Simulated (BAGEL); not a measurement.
**CH5FOSi (SMILES C[SiH](O)F): a chain of runs**

Aim: a single-point energy (HF/cc-pVDZ), then a single-point energy (NEVPT2(2,2)/cc-pVDZ) of CH5FOSi. 

The calculation is run with BAGEL 1.2.2.

1 further run of the same task is left out (set aside as unsound or not needed).

### Step 1. The molecule

The species is CH5FOSi (9 atoms), meant as a singlet with charge 0. As SMILES, `C[SiH](O)F`. The C1–Si2 distance was set to 2.499 Å, away from the relaxed value.

Bond lengths: Si2–O3 1.634 Å, Si2–F4 1.601 Å, C1–H5 1.093 Å, C1–H6 1.093 Å, C1–H7 1.093 Å, Si2–H8 1.477 Å, O3–H9 0.958 Å. Angles: O3–Si2–F4 109.7°, Si2–O3–H9 119.0°, O3–Si2–H8 105.4°, F4–Si2–H8 107.6°, H5–C1–H6 108.2°, H5–C1–H7 107.7°, H6–C1–H7 108.2°. A long bond or contact: C1–Si2 2.499 Å.

### Step 2. The energy at HF/cc-pVDZ (density fitting with svp-jkfit) (run 1)

Contents of calc.json:

```json
{ "bagel" : [

{
  "title" : "molecule",
  "basis" : "cc-pvdz.json",
  "df_basis" : "svp-jkfit",
  "angstrom" : false,
  "geometry" : [
    { "atom" : "C", "xyz" : [ -3.09818519,  1.01561630,  0.84081474 ] },
    { "atom" : "Si", "xyz" : [  1.13137903, -0.11224973, -0.92917834 ] },
    { "atom" : "O", "xyz" : [  3.21215647, -0.80502333,  1.24495157 ] },
    { "atom" : "F", "xyz" : [  0.72962326, -2.49292670, -2.75370891 ] },
    { "atom" : "H", "xyz" : [ -4.42118245,  1.47198516, -0.67776917 ] },
    { "atom" : "H", "xyz" : [ -2.95248731,  2.65778830,  2.08425453 ] },
    { "atom" : "H", "xyz" : [ -3.90094085, -0.54851002,  1.92665137 ] },
    { "atom" : "H", "xyz" : [  2.29412752,  1.92374119, -2.44265999 ] },
    { "atom" : "H", "xyz" : [  2.78659014, -2.02786510,  2.50993424 ] }
  ]
},
{
  "title" : "hf"
},
{
  "title" : "print",
  "file" : "orbitals.molden",
  "orbitals" : true
}

]}
```

The basis set cc-pVDZ is read from a file made from the Basis Set Exchange's data (not shown).

The run is started by

```console
$ BAGEL_NUM_THREADS=1 BAGEL calc.json > calc.out
```

What it wrote:

```text
* using 1 threads per process

  ===============================================================
  ===============================================================

  *** Geometry ***

  { "atom" : "C", "xyz" : [     -3.098185,      1.015616,      0.840815 ] },
  { "atom" : "Si", "xyz" : [      1.131379,     -0.112250,     -0.929178 ] },
  { "atom" : "O", "xyz" : [      3.212156,     -0.805023,      1.244952 ] },
  { "atom" : "F", "xyz" : [      0.729623,     -2.492927,     -2.753709 ] },
  { "atom" : "H", "xyz" : [     -4.421182,      1.471985,     -0.677769 ] },
  { "atom" : "H", "xyz" : [     -2.952487,      2.657788,      2.084255 ] },
  { "atom" : "H", "xyz" : [     -3.900941,     -0.548510,      1.926651 ] },
  { "atom" : "H", "xyz" : [      2.294128,      1.923741,     -2.442660 ] },
  { "atom" : "H", "xyz" : [      2.786590,     -2.027865,      2.509934 ] },

  Number of auxiliary basis functions:      447

  Since a DF basis is specified, we compute 2- and 3-index integrals:
    o Being stored without compression. Storage requirement is 0.026 GB

  Number of basis functions:       85
  Number of electrons      :       42

    * METHOD: MOLECULE                             0.18

  *** RHF ***

  === Nuclear Repulsion ===
   170.4994650301

      * DIIS with orbital gradients will be used.

  === RHF iteration (cc-pvdz.json) ===
      0       -503.76913758          0.01855440           0.05
      1       -503.96759998          0.01160890           0.05
      2       -504.06481262          0.00146516           0.05
      3       -504.06661510          0.00047180           0.05
      4       -504.06680673          0.00014075           0.05
      5       -504.06682175          0.00003728           0.05
      6       -504.06682361          0.00001766           0.05
      7       -504.06682395          0.00000442           0.05
      8       -504.06682397          0.00000151           0.05
      9       -504.06682397          0.00000033           0.05
     10       -504.06682397          0.00000015           0.05
     11       -504.06682397          0.00000003           0.05
     12       -504.06682397          0.00000001           0.05
    * SCF iteration converged.

    * Permanent dipole moment:
           (    0.221639,    -0.093013,    -0.602122) a.u.

    * METHOD: HF                                   0.78

    * METHOD: PRINT                                0.01

  ===============================================================
```

It took 1.1 s on 1 thread of Arm Neoverse V2, shared host; peak memory 0.15 GiB.

### Step 3. The energy at NEVPT2(2,2)/cc-pVDZ (density fitting with svp-jkfit) (run 2)

Contents of job.json:

```json
{ "bagel" : [

{
  "title" : "molecule",
  "basis" : "cc-pvdz.json",
  "df_basis" : "svp-jkfit",
  "geometry" : [
    { "atom" : "C", "xyz" : [    -3.09818519,     1.01561630,     0.84081474 ] },
    { "atom" : "Si", "xyz" : [     1.13137903,    -0.11224973,    -0.92917834 ] },
    { "atom" : "O", "xyz" : [     3.21215647,    -0.80502333,     1.24495157 ] },
    { "atom" : "F", "xyz" : [     0.72962326,    -2.49292670,    -2.75370891 ] },
    { "atom" : "H", "xyz" : [    -4.42118245,     1.47198516,    -0.67776917 ] },
    { "atom" : "H", "xyz" : [    -2.95248731,     2.65778830,     2.08425453 ] },
    { "atom" : "H", "xyz" : [    -3.90094085,    -0.54851002,     1.92665137 ] },
    { "atom" : "H", "xyz" : [     2.29412752,     1.92374119,    -2.44265999 ] },
    { "atom" : "H", "xyz" : [     2.78659014,    -2.02786510,     2.50993424 ] }
  ]
},

{
  "title" : "hf"
},

{
  "title" : "nevpt2",
  "nstate" : 1,
  "nact" : 2,
  "nclosed" : 20,
  "active" : [21, 22],
  "maxiter" : 200,
  "natocc" : "true",
  "ncore" : 8
},

{
  "title" : "print",
  "file" : "orbitals.molden",
  "orbitals" : "true"
}

]}
```

The basis set cc-pVDZ is read from a file made from the Basis Set Exchange's data (not shown).

The run is started by

```console
$ BAGEL_NUM_THREADS=1 BAGEL job.json > job.out
```

What it wrote:

```text
* using 1 threads per process

  ===============================================================
  ===============================================================

  *** Geometry ***

  { "atom" : "C", "xyz" : [     -3.098185,      1.015616,      0.840815 ] },
  { "atom" : "Si", "xyz" : [      1.131379,     -0.112250,     -0.929178 ] },
  { "atom" : "O", "xyz" : [      3.212156,     -0.805023,      1.244952 ] },
  { "atom" : "F", "xyz" : [      0.729623,     -2.492927,     -2.753709 ] },
  { "atom" : "H", "xyz" : [     -4.421182,      1.471985,     -0.677769 ] },
  { "atom" : "H", "xyz" : [     -2.952487,      2.657788,      2.084255 ] },
  { "atom" : "H", "xyz" : [     -3.900941,     -0.548510,      1.926651 ] },
  { "atom" : "H", "xyz" : [      2.294128,      1.923741,     -2.442660 ] },
  { "atom" : "H", "xyz" : [      2.786590,     -2.027865,      2.509934 ] },

  Number of auxiliary basis functions:      447

  Since a DF basis is specified, we compute 2- and 3-index integrals:
    o Being stored without compression. Storage requirement is 0.026 GB

  Number of basis functions:       85
  Number of electrons      :       42

    * METHOD: MOLECULE                             0.17

  *** RHF ***

  === Nuclear Repulsion ===
   170.4994650301

      * DIIS with orbital gradients will be used.

  === RHF iteration (cc-pvdz.json) ===
      0       -503.76913758          0.01855440           0.05
      1       -503.96759998          0.01160890           0.05
      2       -504.06481262          0.00146516           0.05
      3       -504.06661510          0.00047180           0.05
      4       -504.06680673          0.00014075           0.05
      5       -504.06682175          0.00003728           0.05
      6       -504.06682361          0.00001766           0.05
      7       -504.06682395          0.00000442           0.05
      8       -504.06682397          0.00000151           0.05
      9       -504.06682397          0.00000033           0.05
     10       -504.06682397          0.00000015           0.05
     11       -504.06682397          0.00000003           0.05
     12       -504.06682397          0.00000001           0.05
    * SCF iteration converged.

    * Permanent dipole moment:
           (    0.221639,    -0.093013,    -0.602122) a.u.

    * METHOD: HF                                   0.76

    * freezing 8 orbitals
  ---------------------------
      CASSCF calculation
  ---------------------------

    ==== Active orbitals : =====
         Orbital 21
         Orbital 22
    ============================

    * nstate   :      1
    * nclosed  :     20
    * nact     :      2
    * nvirt    :     63
  === CASSCF iteration (cc-pvdz.json) ===

    * Using the second-order algorithm

      0  0      -504.07355723     1.04e-03      0.02

      1  0      -504.08750296     1.15e-03      0.27

      2  0      -504.09314793     4.34e-04      0.26

      3  0      -504.09346720     1.44e-04      0.28

      4  0      -504.09347999     4.83e-05      0.27

      5  0      -504.09348073     1.56e-05      0.28

      6  0      -504.09348079     4.85e-06      0.28

      7  0      -504.09348080     1.49e-06      0.28

      8  0      -504.09348080     4.52e-07      0.28

      9  0      -504.09348080     1.37e-07      0.26

     10  0      -504.09348080     4.16e-08      0.24

     11  0      -504.09348080     1.26e-08      0.23

     12  0      -504.09348080     3.82e-09      0.21

    * Second-order optimization converged. *

     guess   0:   closed 1.                   open ..

  === FCI iteration ===

      0  0      -504.06590224     6.97e-02      0.00
      1  0      -504.09348072     1.00e-04      0.00
      2  0 *    -504.09348080     2.24e-16      0.00

     * ci vector, state   0, <S^2> = 0.0000
       2.     0.9810016155
       .2    -0.1939995629

  === DF-NEVPT2 calculation ===

    * 3-index integral transformation done
    * assembly done

      NEVPT2 correlation energy:   -0.5959938984      0.17

          (+0)     -0.5203036554
          (+0)'    -0.0194450054
          (+1)     -0.0165938349
          (+1)'    -0.0000000000
          (+2)     -0.0005102152
          (-1)     -0.0346584936
          (-1)'     0.0000000000
          (-2)     -0.0044826938

      NEVPT2 total energy:       -504.6894746976

    * METHOD: NEVPT2                               3.53

    * METHOD: PRINT                                0.01

  ===============================================================
```

It took 4.8 s on 1 thread of Arm Neoverse V2, shared host; peak memory 0.15 GiB.

### Step 4. Results

```
                                quantity          value
         run 1, HF/cc-pVDZ: total energy  -504.06682 Eh
        run 1, HF/cc-pVDZ: dipole moment         1.65 D
          run 1, HF/cc-pVDZ: HOMO energy      -10.23 eV
          run 1, HF/cc-pVDZ: LUMO energy        3.66 eV
        run 1, HF/cc-pVDZ: HOMO–LUMO gap       13.90 eV
run 2, NEVPT2(2,2)/cc-pVDZ: total energy  -504.68947 Eh
```
